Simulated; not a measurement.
# VCoO3: what a guessed cell relaxes into, part 2 of 3

The task: take a trial cell of VCoO3 to zero force and stress.

DFT PBE, scalar-relativistic, plane waves, PAW. Earlier steps stand in the parts before.

### Step 3. Coarse relaxation

Contents of input.yaml:

```yaml
crystal:
  lattice:
    - [3.3845978, 0.0, 0.0]
    - [0.0, 3.3845978, 0.0]
    - [0.0, 0.0, 5.19931665]
  atoms:
    - { symbol: V, position: [0.5, 0.5, 0.5], spin: 2.0 }
    - { symbol: Co, position: [0.0, 0.0, 0.5], spin: 3.0 }
    - { symbol: O, position: [0.0, 0.0, 0.17688078] }
    - { symbol: O, position: [0.0, 0.0, 0.82311922] }
    - { symbol: O, position: [0.5, 0.5, 0.0] }
basis:
  ecutwfc: 420
kpoints:
  mp_grid: { grid: [6, 6, 4] }
hamiltonian:
  xc: pbe
scf:
  occupations: { method: gaussian, width: 0.1 }
  lower_state_search: "off"
output:
  forces: true
  stress: true
  eigenvalues: true
  populations: true
magnetization:
  spin_polarized: true
relax:
  adjacent_minimum: "off"
  f_tol: 0.04
  max_steps: 70
  cell: { stress_tol: 0.4 }
```

Run with:

```bash
> dft run input.yaml --threads 1 --pin off --max-ram 2560MiB --backend cpu --events-out ev --progress --plain --runs-dir out
```

What it wrote:

```text
Warning: RAYON_NUM_THREADS=1 ignored (pool sized by the plan → 1); use --threads N
Engine: dft, aarch64-unknown-linux-gnu
Pseudopotentials: kind: paw
Pseudopotential: V, paw, valence charge 13, recommended cutoff 420 eV (normal), V.paw
Pseudopotential: Co, paw, valence charge 17, recommended cutoff 420 eV (normal), Co.paw
Pseudopotential: O, paw, valence charge 6, recommended cutoff 420 eV (normal), O.paw
Functional definition: PBE
  parameter kappa = 0.804
  parameter beta = 0.06672455060314922
  exchange = pbe_x(kappa = kappa, mu = beta*pi^2/3)
  correlation = pbe_c(beta = beta)
Crystal: 5 atoms, lattice volume = 59.561 Å³
Basis set: ecut = 420 eV, 1161 PW (Γ), exchange–correlation on 48×48×72 points (8 copies of the dense FFT grid, shifted against one another)
Bands: 32, of which v1, the nominal top of the filled ones, is band 24 counted from 1 (23 counted from 0)
Symmetry: 16 space group operations
Space group: P4/mmm (ITA 123), of the structure as read, at distance tolerance 3.9e-5 Å
Magnetic group: BNS 123.339 (UNI 999), of the structure as read, at distance tolerance 3.9e-5 Å
k-points: 30 of 144
Non-local potential: V, projectors of the file, l = 0: 3, l = 1: 2, l = 2: 3, l = 3: 1
Non-local potential: Co, projectors of the file, l = 0: 3, l = 1: 2, l = 2: 3, l = 3: 1
Non-local potential: O, projectors of the file, l = 0: 2, l = 1: 2, l = 2: 1
PAW form: soft (Blöchl's): semilocal exchange-correlation on the pseudo side does not see the compensation charge
PAW one-centre angular grid: V, 590 points (default); XC on 64 Gauss nodes
PAW one-centre angular grid: Co, 590 points (default); XC on 64 Gauss nodes
PAW one-centre angular grid: O, 110 points (default); XC on 64 Gauss nodes
Initial density: superposition of atomic densities (chi_scale 0.1, normalization cell, long waves kept (reshape's long-wave potential 0.50 eV rms))
Starting moments: Σ|m| = 5 μB on 2 of 5 sites
Initial wavefunctions: pseudopotential atomic-orbital guess
Functional: x = pbe(κ = 0.804, μ = 0.2195149727645171), c = pbe(β = 0.06672455060314922)
SCF iter   1: F=—  HF=-9785.005780 eV  |F-HF|=—  |Δ(HF+E_count)|=         —  Δρ=5.47e-1 (↑3.16e-1 ↓5.47e-1)  dr2=7.49e2  dr2_m=1.63e1  M=0.584 μB ∫|m|=0.644 μB  β_m=0.30  ethr=3.10e-3  ⟨swp⟩=5.6  Hψ=7939  notcnv=0
preconditioner: auto → Kerker (q_TF=auto, 2.632 Å⁻¹)  [metal: Δε(μ)=0.024 eV  Ē_g=10.074 eV  σ=0.100 eV  W_gap=0.14  n_scr=20 (ndim 8)  ℏωp=27.2 eV  f_vac=0.000  D(μ)=2.62/eV (n_scr^D=20)]
spin=Collinear: Kerker preconditioning applied to the charge; magnetization (m = ρ↑ − ρ↓) channel mixes plain (no charge-response kernel on spin).
SCF iter   2: F=—  HF=-9747.728535 eV  |F-HF|=—  |Δ(HF+E_count)|=    3.73e1  Δρ=2.68e-1 (↑2.68e-1 ↓1.66e-1)  dr2=1.10e2  dr2_m=2.80e0  M=2.000 μB ∫|m|=2.115 μB  β_m=0.30  ethr=3.10e-3  ⟨swp⟩=4.2  Hψ=5994  notcnv=0  defer=112
preconditioner: auto → Resta (q_TF=auto, 2.632 Å⁻¹)  ε∞=8.1  [insulator: Δε(μ)=0.166 eV  Ē_g=10.225 eV  σ=0.100 eV  W_gap=0.76  n_scr=20 (ndim 8)  ℏωp=27.2 eV  f_vac=0.000  D(μ)=0.57/eV (n_scr^D=2)  ε∞_Penn≈8.1]
spin=Collinear: Resta preconditioning applied to the charge; magnetization (m = ρ↑ − ρ↓) channel mixes plain (no charge-response kernel on spin).
SCF iter   3: F=—  HF=-9733.251286 eV  |F-HF|=—  |Δ(HF+E_count)|=    1.45e1  Δρ=1.34e-1 (↑1.34e-1 ↓1.06e-1)  dr2=2.76e1  dr2_m=2.69e0  M=1.547 μB ∫|m|=1.658 μB  β_m=0.30  ethr=3.10e-3  ⟨swp⟩=3.2  Hψ=4614  notcnv=0  defer=94
SCF iter   4: F=—  HF=-9733.597673 eV  |F-HF|=—  |Δ(HF+E_count)|=   3.46e-1  Δρ=2.37e-1 (↑2.37e-1 ↓1.40e-1)  dr2=8.89e1  dr2_m=1.50e0  M=2.548 μB ∫|m|=2.632 μB  β_m=0.30  ethr=3.10e-3  ⟨swp⟩=3.2  Hψ=4522  notcnv=0  defer=90
SCF iter   5: F=—  HF=-9730.296295 eV  |F-HF|=—  |Δ(HF+E_count)|=    3.30e0  Δρ=9.57e-2 (↑9.57e-2 ↓5.22e-2)  dr2=1.78e1  dr2_m=1.38e0  M=2.302 μB ∫|m|=3.083 μB  β_m=0.30  ethr=3.10e-3  ⟨swp⟩=2.6  Hψ=4270  notcnv=0  defer=86
SCF iter   6: F=—  HF=-9735.544214 eV  |F-HF|=—  |Δ(HF+E_count)|=    5.25e0  Δρ=3.09e-1 (↑3.09e-1 ↓2.26e-1)  dr2=1.68e2  dr2_m=1.19e0  M=2.587 μB ∫|m|=2.834 μB  β_m=0.30  ethr=3.10e-3  ⟨swp⟩=3.1  Hψ=4221  notcnv=0  defer=76
SCF iter   7: F=—  HF=-9729.793477 eV  |F-HF|=—  |Δ(HF+E_count)|=    5.75e0  Δρ=8.98e-2 (↑8.98e-2 ↓2.72e-2)  dr2=7.00e0  dr2_m=1.03e0  M=2.458 μB ∫|m|=3.518 μB  β_m=0.30  ethr=3.10e-3  ⟨swp⟩=2.9  Hψ=4047  notcnv=0  defer=96
SCF iter   8: F=—  HF=-9729.938930 eV  |F-HF|=—  |Δ(HF+E_count)|=   1.45e-1  Δρ=9.03e-2 (↑9.03e-2 ↓5.03e-2)  dr2=9.74e0  dr2_m=5.90e-1  M=2.197 μB ∫|m|=3.382 μB  β_m=0.30  ethr=3.10e-3  ⟨swp⟩=2.3  Hψ=2459  notcnv=0  defer=77
SCF iter   9: F=—  HF=-9732.829313 eV  |F-HF|=—  |Δ(HF+E_count)|=    2.89e0  Δρ=1.73e-1 (↑1.63e-1 ↓1.73e-1)  dr2=8.76e1  dr2_m=1.27e0  M=3.071 μB ∫|m|=3.857 μB  β_m=0.30  ethr=3.10e-3  ⟨swp⟩=2.9  Hψ=3581  notcnv=0  defer=75
SCF iter  10: F=—  HF=-9729.629005 eV  |F-HF|=—  |Δ(HF+E_count)|=    3.20e0  Δρ=2.45e-2 (↑2.23e-2 ↓2.45e-2)  dr2=1.16e-1  dr2_m=2.65e-1  M=1.903 μB ∫|m|=3.392 μB  β_m=0.30  ethr=3.10e-3  ⟨swp⟩=2.2  Hψ=3636  notcnv=0  defer=91
SCF iter  11: F=—  HF=-9729.686897 eV  |F-HF|=—  |Δ(HF+E_count)|=   5.79e-2  Δρ=2.22e-2 (↑2.22e-2 ↓1.89e-2)  dr2=2.01e-1  dr2_m=1.81e-1  M=1.946 μB ∫|m|=3.608 μB  β_m=0.30  ethr=2.41e-4  ⟨swp⟩=2.5  Hψ=3178  notcnv=0  defer=67
Mixer restart at iter 11: flushing history
spin-set hold released at iteration 11 (site moments contracting): the magnetisation degrees of freedom join the quasi-Newton model from the next iteration; the mixer history was flushed
SCF iter  12: F=—  HF=-9729.788551 eV  |F-HF|=—  |Δ(HF+E_count)|=   1.02e-1  Δρ=3.93e-2 (↑3.93e-2 ↓2.98e-2)  dr2=1.65e0  dr2_m=2.35e-1  M=1.731 μB ∫|m|=3.702 μB  β_m=0.18  ethr=2.41e-4  ⟨swp⟩=2.2  Hψ=2976  notcnv=0  defer=67  recentre
SCF iter  13: F=—  HF=-9729.731871 eV  |F-HF|=—  |Δ(HF+E_count)|=   5.67e-2  Δρ=2.29e-2 (↑2.29e-2 ↓1.93e-2)  dr2=3.68e-1  dr2_m=1.58e-1  M=1.991 μB ∫|m|=3.794 μB  β_m=0.07  ethr=2.41e-4  ⟨swp⟩=2.1  Hψ=3332  notcnv=0  defer=70
SCF iter  14: F=—  HF=-9729.744712 eV  |F-HF|=—  |Δ(HF+E_count)|=   1.28e-2  Δρ=1.66e-2 (↑1.66e-2 ↓1.59e-2)  dr2=4.29e-2  dr2_m=1.36e-1  M=1.836 μB ∫|m|=3.728 μB  β_m=0.06  ethr=2.41e-4  ⟨swp⟩=1.9  Hψ=2308  notcnv=0  defer=70
SCF iter  15: F=—  HF=-9729.800061 eV  |F-HF|=—  |Δ(HF+E_count)|=   5.53e-2  Δρ=1.58e-2 (↑1.58e-2 ↓1.28e-2)  dr2=2.44e-2  dr2_m=1.09e-1  M=1.863 μB ∫|m|=4.016 μB  β_m=0.29  ethr=8.94e-5  ⟨swp⟩=1.7  Hψ=2291  notcnv=0  defer=70
SCF iter  16: F=—  HF=-9729.877382 eV  |F-HF|=—  |Δ(HF+E_count)|=   7.73e-2  Δρ=1.79e-2 (↑1.79e-2 ↓7.90e-3)  dr2=1.94e-1  dr2_m=8.18e-2  M=1.916 μB ∫|m|=4.462 μB  β_m=0.64  ethr=5.08e-5  ⟨swp⟩=2.0  Hψ=3257  notcnv=0  defer=70
SCF iter  17: F=—  HF=-9729.890553 eV  |F-HF|=—  |Δ(HF+E_count)|=   1.32e-2  Δρ=9.08e-3 (↑5.29e-3 ↓9.08e-3)  dr2=1.38e-2  dr2_m=2.65e-2  M=2.074 μB ∫|m|=4.563 μB  β_m=0.66  ethr=5.08e-5  ⟨swp⟩=2.0  Hψ=3143  notcnv=0  defer=70
SCF iter  18: F=—  HF=-9729.915879 eV  |F-HF|=—  |Δ(HF+E_count)|=   2.53e-2  Δρ=1.52e-2 (↑1.52e-2 ↓5.20e-3)  dr2=3.07e-1  dr2_m=3.08e-2  M=2.215 μB ∫|m|=4.582 μB  β_m=0.66  ethr=2.88e-5  ⟨swp⟩=2.0  Hψ=3100  notcnv=0  defer=69  recentre
SCF iter  19: F=—  HF=-9729.909737 eV  |F-HF|=—  |Δ(HF+E_count)|=   6.14e-3  Δρ=7.29e-3 (↑7.29e-3 ↓4.21e-3)  dr2=3.20e-2  dr2_m=1.07e-2  M=2.282 μB ∫|m|=4.783 μB  β_m=0.96  ethr=2.88e-5  ⟨swp⟩=2.1  Hψ=2523  notcnv=0  defer=70
SCF iter  20: F=—  HF=-9729.917531 eV  |F-HF|=—  |Δ(HF+E_count)|=   7.79e-3  Δρ=7.50e-3 (↑7.50e-3 ↓4.68e-3)  dr2=7.16e-2  dr2_m=9.60e-3  M=2.375 μB ∫|m|=5.006 μB  β_m=0.86  ethr=2.88e-5  ⟨swp⟩=2.0  Hψ=3348  notcnv=0  defer=70
SCF iter  21: F=—  HF=-9729.914894 eV  |F-HF|=—  |Δ(HF+E_count)|=   2.64e-3  Δρ=4.15e-3 (↑3.42e-3 ↓4.15e-3)  dr2=1.29e-2  dr2_m=5.25e-3  M=2.396 μB ∫|m|=4.997 μB  β_m=0.93  ethr=2.88e-5  ⟨swp⟩=1.6  Hψ=2399  notcnv=0  defer=70
SCF iter  22: F=—  HF=-9729.915086 eV  |F-HF|=—  |Δ(HF+E_count)|=   1.93e-4  Δρ=1.59e-3 (↑1.28e-3 ↓1.59e-3)  dr2=4.00e-4  dr2_m=9.61e-4  M=2.369 μB ∫|m|=4.966 μB  β_m=0.93  ethr=2.69e-5  ⟨swp⟩=1.6  Hψ=2242  notcnv=0  defer=70
SCF iter  23: F=—  HF=-9729.915330 eV  |F-HF|=—  |Δ(HF+E_count)|=   2.44e-4  Δρ=1.35e-3 (↑1.35e-3 ↓8.36e-4)  dr2=4.49e-4  dr2_m=5.54e-4  M=2.375 μB ∫|m|=4.965 μB  β_m=0.96  ethr=8.34e-7  ⟨swp⟩=2.0  Hψ=2650  notcnv=0  defer=69
SCF iter  24: F=—  HF=-9729.915476 eV  |F-HF|=—  |Δ(HF+E_count)|=   1.45e-4  Δρ=8.40e-4 (↑5.44e-4 ↓8.40e-4)  dr2=2.56e-4  dr2_m=2.09e-4  M=2.384 μB ∫|m|=4.971 μB  β_m=0.96  ethr=8.34e-7  ⟨swp⟩=2.0  Hψ=2475  notcnv=0  defer=69
SCF iter  25: F=—  HF=-9729.915556 eV  |F-HF|=—  |Δ(HF+E_count)|=   8.05e-5  Δρ=1.79e-4 (↑1.79e-4 ↓5.81e-5)  dr2=2.79e-5  dr2_m=4.47e-6  M=2.390 μB ∫|m|=4.983 μB  β_m=0.95  ethr=5.34e-7  ⟨swp⟩=2.1  Hψ=2783  notcnv=0  defer=70
SCF iter  26: F=—  HF=-9729.915412 eV  |F-HF|=—  |Δ(HF+E_count)|=   1.44e-4  Δρ=9.49e-5 (↑9.49e-5 ↓7.50e-5)  dr2=1.04e-5  dr2_m=9.49e-7  M=2.390 μB ∫|m|=4.983 μB  β_m=0.98  ethr=5.81e-8  ⟨swp⟩=2.1  Hψ=2577  notcnv=0  defer=69
SCF iter  27: F=—  HF=-9729.915413 eV  |F-HF|=—  |Δ(HF+E_count)|=   6.12e-8  Δρ=6.17e-5 (↑6.17e-5 ↓3.69e-5)  dr2=5.03e-6  dr2_m=3.22e-7  M=2.390 μB ∫|m|=4.983 μB  β_m=0.87  ethr=2.16e-8  ⟨swp⟩=1.8  Hψ=2255  notcnv=0  defer=69
SCF iter  28: F=—  HF=-9729.915412 eV  |F-HF|=—  |Δ(HF+E_count)|=   2.11e-7  Δρ=1.44e-5 (↑1.44e-5 ↓4.92e-6)  dr2=2.14e-7  dr2_m=2.90e-8  M=2.390 μB ∫|m|=4.983 μB  β_m=0.88  ethr=1.05e-8  ⟨swp⟩=1.0  Hψ=1852  notcnv=0  defer=69
SCF iter  29: F=—  HF=-9729.915412 eV  |F-HF|=—  |Δ(HF+E_count)|=   3.34e-8  Δρ=1.57e-5 (↑1.57e-5 ↓1.53e-5)  dr2=5.33e-7  dr2_m=1.45e-8  M=2.390 μB ∫|m|=4.983 μB  β_m=0.88  ethr=2.08e-10  ⟨swp⟩=8.1  Hψ=7139  notcnv=0
iter 30 did not close the SCF: its close was put off until two iterations running show no level that it waits for move by more than its bar (scf_convergence_deferred on its scf_iter line)
SCF iter  30: F=-9729.915412 eV  HF=-9729.915412 eV  |F-HF|=3.79e-8  |Δ(HF+E_count)|=   2.47e-8  Δρ=6.18e-6 (↑6.18e-6 ↓2.06e-6)  dr2=4.23e-8  dr2_m=3.73e-9  M=2.390 μB ∫|m|=4.983 μB  β_m=0.90  ethr=2.08e-10  ⟨swp⟩=2.6  Hψ=5676  notcnv=0
SCF iter  31: F=-9729.915412 eV  HF=-9729.915412 eV  |F-HF|=3.23e-9  |Δ(HF+E_count)|=  6.55e-10  Δρ=1.64e-6 (↑1.64e-6 ↓1.35e-6)  dr2=3.77e-9  dr2_m=1.29e-10  M=2.390 μB ∫|m|=4.983 μB  ethr=8.81e-11  ⟨swp⟩=2.0  Hψ=4890  notcnv=0
SCF 1 converged in 31 iterations: F = -9729.915412 eV  dr2 = 3.77e-9
relax step   1: F+E_penalty+E_count = -9729.91541232 eV  Δ(F+E_penalty+E_count) = +0.000e0 eV  max|allowed force component| = 3.239e0 eV/Å  Δτ_max = 0.0000 Å  P = +3.974 GPa  Ω = 59.561 Å³  (31 SCF iters, dr2 threshold 1.00e-7 eV, accepted)
[... from here on, the SCF cycles and remarks between the steps are left out ...]
relax step   2: F+E_penalty+E_count = -9730.31950878 eV  Δ(F+E_penalty+E_count) = -4.041e-1 eV  max|allowed force component| = 2.984e0 eV/Å  Δτ_max = 0.0347 Å  P = +0.150 GPa  Ω = 63.679 Å³  energy of the carried Pulay correction = -1.704e-2 eV  (20 SCF iters, dr2 threshold 5.00e-7 eV, accepted)
relax step   3: F+E_penalty+E_count = -9730.09124306 eV  Δ(F+E_penalty+E_count) = +2.283e-1 eV  max|allowed force component| = 6.110e0 eV/Å  Δτ_max = 0.1981 Å  P = +10.639 GPa  Ω = 69.859 Å³  energy of the carried Pulay correction = -4.059e-2 eV  (16 SCF iters, dr2 threshold 5.00e-7 eV, rejected (line search))
relax step   4: F+E_penalty+E_count = -9730.61125997 eV  Δ(F+E_penalty+E_count) = -2.918e-1 eV  max|allowed force component| = 1.023e0 eV/Å  Δτ_max = 0.0800 Å  P = -1.462 GPa  Ω = 68.191 Å³  energy of the carried Pulay correction = -3.446e-2 eV  (19 SCF iters, accepted)
relax step   5: F+E_penalty+E_count = -9730.62992449 eV  Δ(F+E_penalty+E_count) = -1.866e-2 eV  max|allowed force component| = 2.088e-2 eV/Å  Δτ_max = 0.0218 Å  P = -0.072 GPa  Ω = 68.542 Å³  energy of the carried Pulay correction = -3.576e-2 eV  (12 SCF iters, dr2 threshold 5.00e-7 eV, accepted)
relax step   6: F+E_penalty+E_count = -9730.71171090 eV  Δ(F+E_penalty+E_count) = -8.179e-2 eV  max|allowed force component| = 1.870e-2 eV/Å  Δτ_max = 0.0000 Å  P = +1.792 GPa  Ω = 68.542 Å³  stress off target by 2.00e0 GPa  SCF on the basis re-selected at this cell (its energy is not comparable with the rows above)  (14 SCF iters)
relax step   7: F+E_penalty+E_count = -9730.71802577 eV  Δ(F+E_penalty+E_count) = -6.315e-3 eV  max|allowed force component| = 3.377e-3 eV/Å  Δτ_max = 0.0021 Å  P = +0.789 GPa  Ω = 69.842 Å³  energy of the carried Pulay correction = -5.192e-3 eV  (15 SCF iters, dr2 threshold 5.00e-7 eV, accepted)
relax step   8: F+E_penalty+E_count = -9730.71629156 eV  Δ(F+E_penalty+E_count) = +1.734e-3 eV  max|allowed force component| = 1.598e-3 eV/Å  Δτ_max = 0.0016 Å  P = +0.047 GPa  Ω = 70.966 Å³  energy of the carried Pulay correction = -1.037e-2 eV  (13 SCF iters, dr2 threshold 5.00e-7 eV, accepted)
relax step   9: F+E_penalty+E_count = -9730.72751265 eV  Δ(F+E_penalty+E_count) = -1.122e-2 eV  max|allowed force component| = 2.767e-3 eV/Å  Δτ_max = 0.0000 Å  P = +0.091 GPa  Ω = 70.966 Å³  stress off target by 1.91e-1 GPa  SCF on the basis re-selected at this cell (its energy is not comparable with the rows above)  (11 SCF iters)
basis re-selected at this cell: Δ(F+E_penalty+E_count) = -1.122e-2 eV, ΔP = +0.044 GPa vs the last step (what re-selecting the basis moved, of the pressure what is left beyond the Pulay correction that the steps carried, after the strain that the cell walked since its last selection, with what the two solves' SCF thresholds leave and, on support functions, any second-order correction that the steps lacked; it is no measure of the basis error at this ecutwfc). The dense FFT grid was sized anew with the basis: this SCF ran on 25×25×36 points, the steps before it on 24×24×36, so part of this shift can come from that change (see relax.cell in the input reference). This SCF's stress stands 1.91e-1 GPa from its target on what of the cell is left free (relax.cell.stress_tol is 4.00e-1 GPa) and its largest allowed force component is 2.77e-3 eV/Å (relax.f_tol is 4.00e-2 eV/Å): within both
SCF converged after 11 iterations
Magnetization: 2.0000 μB (25.0000 up, 23.0000 down)
Absolute magnetization: 4.7823 μB (∫|ρ↑−ρ↓|, with the PAW one-centre terms)
Spin contamination: 1.2036 ħ² per cell (⟨S²⟩ above its minimum at these occupations)
Per-site moments (μB) at R_I (Å): [(2.230205626614244, 1.0623940047043703), (0.5111342819090057, 0.6535176131988445), (0.05371570783778656, 0.6535176131988448), (0.053715707837786626, 0.6535176131988445), (-1.3208625169441264, 1.1032980014109526)]
Free energy (F): -9730.727513 eV
Harris-Foulkes:  -9730.727513 eV  (|F-HF|=1.58e-9)
Internal energy: -9730.691538 eV  (E = F + TS)
E sigma→0 (E₀):  -9730.709525 eV
Entropy (-TS):   -0.035975 eV (-7.195 meV/atom)
Fermi energy:    6.124222 eV
--- Per-component energies (eV) ---
  E_band       = -790.342396
  E_kinetic    = 1296.217936
  E_local      = -7061.050605  (includes V_loc(G=0)·N_el)
  E_nonlocal   = 553.087097
  E_hartree    = 2925.211558
  E_xc         = -502.327355
  E_vxc        = -641.251965  (∫ρ·V_xc dr)
  E_paw        = -3097.734400  (= ΣΔE_a)
  E_vpaw       = -787.772250  (= ΣTr[D̂ρ^β])
  E_aug_tail   = 0.007086  (compensation charges beyond the density's cutoff)
  E_ewald      = -3844.102856
  E_smearing   = -0.035975  (= −TS)
  E_closure    = -0.000000  (closes the sum)
  Σ components = -9730.727513   (vs F -9730.727513, Δ=0.00e0)
--- Forces (eV/Å), atoms counted from 1 ---
  atom   1  V      0.00000000     0.00000000     0.00000000
  atom   2  Co     0.00000000     0.00000000     0.00000000
  atom   3  O      0.00000000     0.00000000     0.00276652
  atom   4  O      0.00000000     0.00000000    -0.00276652
  atom   5  O     -0.00000000    -0.00000000     0.00000000
  max |Σ_I F_I| component: 3.79e-29 eV/Å
--- Stress (GPa, compression-positive) ---
        0.191060       0.000000       0.000000
        0.000000       0.191060       0.000000
        0.000000       0.000000      -0.109573
  P = ⅓ Tr σ = 0.0908 GPa (0.908 kbar)
--- Band table (eV; the first three rows and the last of 60) ---
  k-point 0 ↑: bands = ["-90.3759", "-59.0920", "-54.7556", "-53.0922", "-53.0922", "-32.9551", "-32.9148", "-32.9148", "-12.9078", "-11.2375", "-9.0587", "-0.3949", "1.0270", "1.0270", "1.5001", "2.7520", "2.8664", "2.8664", "3.1998", "4.4650", "5.2390", "5.9407", "5.9407", "6.2982", "6.4717", "6.4717", "6.5270", "6.5270", "6.7096", "7.4884", "10.0592", "13.2037"]
[... 3 lines left out ...]
--- Relaxed structure (7 steps of the walk, 6 accepted, 2 SCFs on fresh bases) ---
  F+E_penalty+E_count = -9730.72751265 eV   max|allowed force component| = 2.767e-3 eV/Å   (the final SCF, on the basis selected at the relaxed cell)
  cell:  # Å, volume = 70.9663 Å³
    - [3.6423079031194825, 2.002974091416111e-33, 0.0]
    - [0.0, 3.6423079031194825, 0.0]
    - [0.0, 0.0, 5.3493236432046185]
  atoms:
    - { symbol: V, position: [0.5000000000000001, 0.5000000000000001, 0.5000000000000001] }
    - { symbol: Co, position: [1.4892174860158826e-35, -3.467512623984368e-36, 0.5000000000000001] }
    - { symbol: O, position: [7.779762585677668e-36, -5.023447775772225e-36, 0.2038344978586503] }
    - { symbol: O, position: [1.489260899385073e-35, 2.0893986324008376e-36, 0.7961655021413497] }
    - { symbol: O, position: [0.5000000000000001, 0.5000000000000001, -2.6691561107005203e-19] }
--- Löwdin populations: 5 sites ---
  site symbol       q [e]    m [muB]
     0      V     12.0941     2.6703
     1     Co     16.4569     0.4983
     2      O      6.4334     0.1003
     3      O      6.4334     0.1003
     4      O      6.3303    -1.3905
  spilling = 0.005247 (of n_electrons = 48.000000)
```

Wall time 79 s (1 thread of Arm Neoverse V2, shared host); peak memory 0.42 GiB.

The steps of the relaxation:

```
step  E - E(step 1) (eV/cell)  largest force component (eV/Å)  pressure (GPa)  volume (Å³)
   1                   0.0000                          3.2390            3.97        59.56
   2                  -0.4041                          2.9844            0.15        63.68
   3                  -0.1758                          6.1101           10.64        69.86
   4                  -0.6958                          1.0234           -1.46        68.19
   5                  -0.7145                          0.0209           -0.07        68.54
   6                  -0.7963                          0.0187            1.79        68.54
   7                  -0.8026                          0.0034            0.79        69.84
   8                  -0.8009                          0.0016            0.05        70.97
   9                  -0.8121                          0.0028            0.09        70.97
```

Step 1 is the start. Steps 6, 9 each repeat the geometry before them on a plane-wave basis chosen anew, so the energy can jump there without any move. Step 3 was tried and not accepted. The walk judges its steps with a correction for the finite basis (Pulay term) that this column leaves out, so accepted steps can climb here and lower ones be refused.

|  | before | after | change |
| --- | --- | --- | --- |
| a (Å) | 3.385 | 3.642 | +7.6 % |
| b (Å) | 3.385 | 3.642 | +7.6 % |
| c (Å) | 5.199 | 5.349 | +2.9 % |
| volume (Å³/atom) | 11.91 | 14.19 | +19.1 % |
| shortest distance (Å) | 1.680 | 1.584 | -5.7 % |
| space group (0.01 Å) | P4/mmm | P4/mmm | same |


Forces and stress were held to the start's 16 operations: a distortion of lower symmetry was not tested.

By site:

| atom | moment in the atom's sphere (μB) | Löwdin electrons |
| --- | --- | --- |
| V1 | 2.23 | 12.09 |
| Co2 | 0.51 | 16.46 |
| O3 | 0.05 | 6.43 |
| O4 | 0.05 | 6.43 |
| O5 | -1.32 | 6.33 |

The Löwdin counts miss 0.25 of the 48 electrons, which the atomic orbitals do not span, so they are no charges.

(Continued in part 3 of 3.)
